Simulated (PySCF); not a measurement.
**H2Te2 at 6 levels**

Wanted: a comparison of 6 runs (B2PLYP/STO-6G, B3LYP/STO-6G, M06-2X/STO-6G, r2SCAN/STO-6G, MP2/STO-6G, CISD/STO-6G) of H2Te2. 

Program for the calculation: PySCF 2.14.0.

2 further runs of the same task are left out: 2 set aside as unsound or not needed.

## Step 1: Starting point

H2Te2 has 4 atoms, charge 0, and is taken as a singlet. Geometry: a GFN2-xTB relaxation, a rough one for these elements and not checked as a minimum.

Bond lengths: Te1–Te2 2.688 Å, Te1–H3 1.648 Å, Te2–H4 1.650 Å. Angles: Te1–Te2–H4 94.5°, Te2–Te1–H3 94.1°.

## Step 2: The energy at B2PLYP/STO-6G (run 1)

run.py reads:

```python
from pyscf import gto, dft, mp

mol = gto.M(
    atom=[
    ('Te', (0.003560, 1.086660, -0.971210)),
    ('Te', (-0.209560, -1.434890, -0.064560)),
    ('H', (-0.966790, 1.715950, 0.202850)),
    ('H', (1.172790, -1.367720, 0.832920)),
],
    charge=0,
    basis='sto-6g',
    max_memory=1860,
    verbose=3,
    spin=0,
)

myscf = dft.RKS(mol, xc='0.53*HF + 0.47*B88, 0.73*LYP')
myscf.grids.level = 5
myscf.conv_tol = 1e-10
myscf.kernel()
if not myscf.converged:
    myscf = myscf.newton().run(myscf.mo_coeff, myscf.mo_occ)

pt = mp.MP2(myscf, frozen=36).run()
e_tot = myscf.e_tot + 0.27 * pt.e_corr
print('PT2 part  %.8f' % (0.27 * pt.e_corr))
print('Final energy', e_tot)
```

Run with:

```sh
$ OMP_NUM_THREADS=1 python run.py
```

Output:

```text
converged SCF energy = -13166.0714276164
E(RMP2) = -13166.1197840841  E_corr = -0.0483564677764399
E(SCS-RMP2) = -13166.1285153185  E_corr = -0.0570877021291236
PT2 part  -0.01305625
Final energy -13166.084483862654
```

Run time: 11 s. Hardware: 1 thread of Intel Xeon Platinum 8559C (Emerald Rapids), shared host; peak memory 0.36 GiB.

## Step 3: The energy at B3LYP/STO-6G (run 2)

input.py reads:

```python
from pyscf import gto, dft

system = gto.M(
    atom='''
Te     0.006727     2.053490    -1.835321
Te    -0.396011    -2.711549    -0.122001
H     -1.826968     3.242676     0.383331
H      2.216252    -2.584616     1.573991
''',
    max_memory=1860,
    verbose=4,
    unit='bohr',
    basis='sto-6g',
)

calc0 = dft.RKS(system)
calc0.xc = 'b3lyp'
calc0.conv_tol = 1e-10
calc0.grids.level = 5
calc0.kernel()
if not calc0.converged:
    calc0 = calc0.newton().run(calc0.mo_coeff, calc0.mo_occ)

e_final = calc0.e_tot
print('E(%s) = %.9f' % ('B3LYP', e_final))
```

Run with:

```sh
$ OMP_NUM_THREADS=1 python input.py
```

Output:

```text
PySCF version 2.14.0

[... 68 lines left out ...]
converged SCF energy = -13167.1844968764
E(B3LYP) = -13167.184496876
```

Wall time 11 s (1 thread of Intel Xeon Platinum 8559C (Emerald Rapids), shared host); peak memory 0.36 GiB.

Runs 3 to 5 aren't shown in full; the table further down has their settings and results.

## Step 4: The energy at CISD/STO-6G (run 6)

job.py reads:

```python
from pyscf import gto, ci

molecule = gto.M(
    atom='''
Te     0.006727     2.053490    -1.835321
Te    -0.396011    -2.711549    -0.122001
H     -1.826968     3.242676     0.383331
H      2.216252    -2.584616     1.573991
''',
    verbose=3,
    max_memory=1860,
    basis='sto-6g',
    unit='bohr',
)

mf = molecule.RHF()
mf.conv_tol = 1e-10
mf.kernel()
if not mf.converged:
    mf = mf.newton().run(mf.mo_coeff, mf.mo_occ)

cisd = ci.CISD(mf, frozen=36)
cisd.kernel()
energy = cisd.e_tot
print('Final energy', energy)
```

Run with:

```sh
$ OMP_NUM_THREADS=1 python job.py
```

Output:

```text
converged SCF energy = -13162.6450349846
E(RCISD) = -13162.69762791123  E_corr = -0.05259292659039175
Final energy -13162.697627911231
```

It took 6 s on 1 thread of Intel Xeon Platinum 8559C (Emerald Rapids), shared host; peak memory 0.14 GiB.

## Step 5: All runs side by side

```
run          level  frozen core orbitals  integration grid    energy (Eh)  dipole moment (D) of the reference  HOMO energy (eV)  LUMO energy (eV)  wall time
  1  B2PLYP/STO-6G                    36                 5  -13166.084484                                1.67             -5.55              2.41       11 s
  2   B3LYP/STO-6G                     –                 5  -13167.184497                                1.66             -4.50              0.74       11 s
  3  M06-2X/STO-6G                     –                 5  -13167.680102                                1.75             -5.71              1.57       13 s
  4  r2SCAN/STO-6G                     –                 5  -13167.559889                                1.74             -3.84              0.21       14 s
  5     MP2/STO-6G                    36                 –  -13162.681579                                1.67             -6.98              4.88        6 s
  6    CISD/STO-6G                    36                 –  -13162.697628                                1.67             -6.98              4.88        6 s
```

## Step 6: Outcome

| quantity | value |
| --- | --- |
| run 6: total energy | -13162.69763 Eh |
| run 6: dipole moment (Hartree–Fock density) | 1.67 D |
| run 6: HOMO energy (Hartree–Fock orbitals) | -6.98 eV |
| run 6: LUMO energy (Hartree–Fock orbitals) | 4.88 eV |
| run 6: HOMO–LUMO gap (Hartree–Fock orbitals) | 11.87 eV |
| run 6: correlation energy (36 core orbitals frozen) | -52.6 mEh |

Over runs 1, 2, 3, 4 the dipole moment (its size) runs from 1.66 D (B3LYP/STO-6G) to 1.75 D (M06-2X/STO-6G). Over runs 1, 2, 3, 4 the HOMO–LUMO gap runs from 4.05 eV (r2SCAN/STO-6G) to 7.96 eV (B2PLYP/STO-6G). A double hybrid's value is that of its SCF part. Totals of different functionals can't be ranked against each other. In runs 1, 2, 3, 4, 5, 6 the basis is minimal, so the values are rough. In runs 1, 2, 3, 4, 5, 6 relativity is left out where basis or elements ask for it. All runs together took 60 s, the longest 14 s.
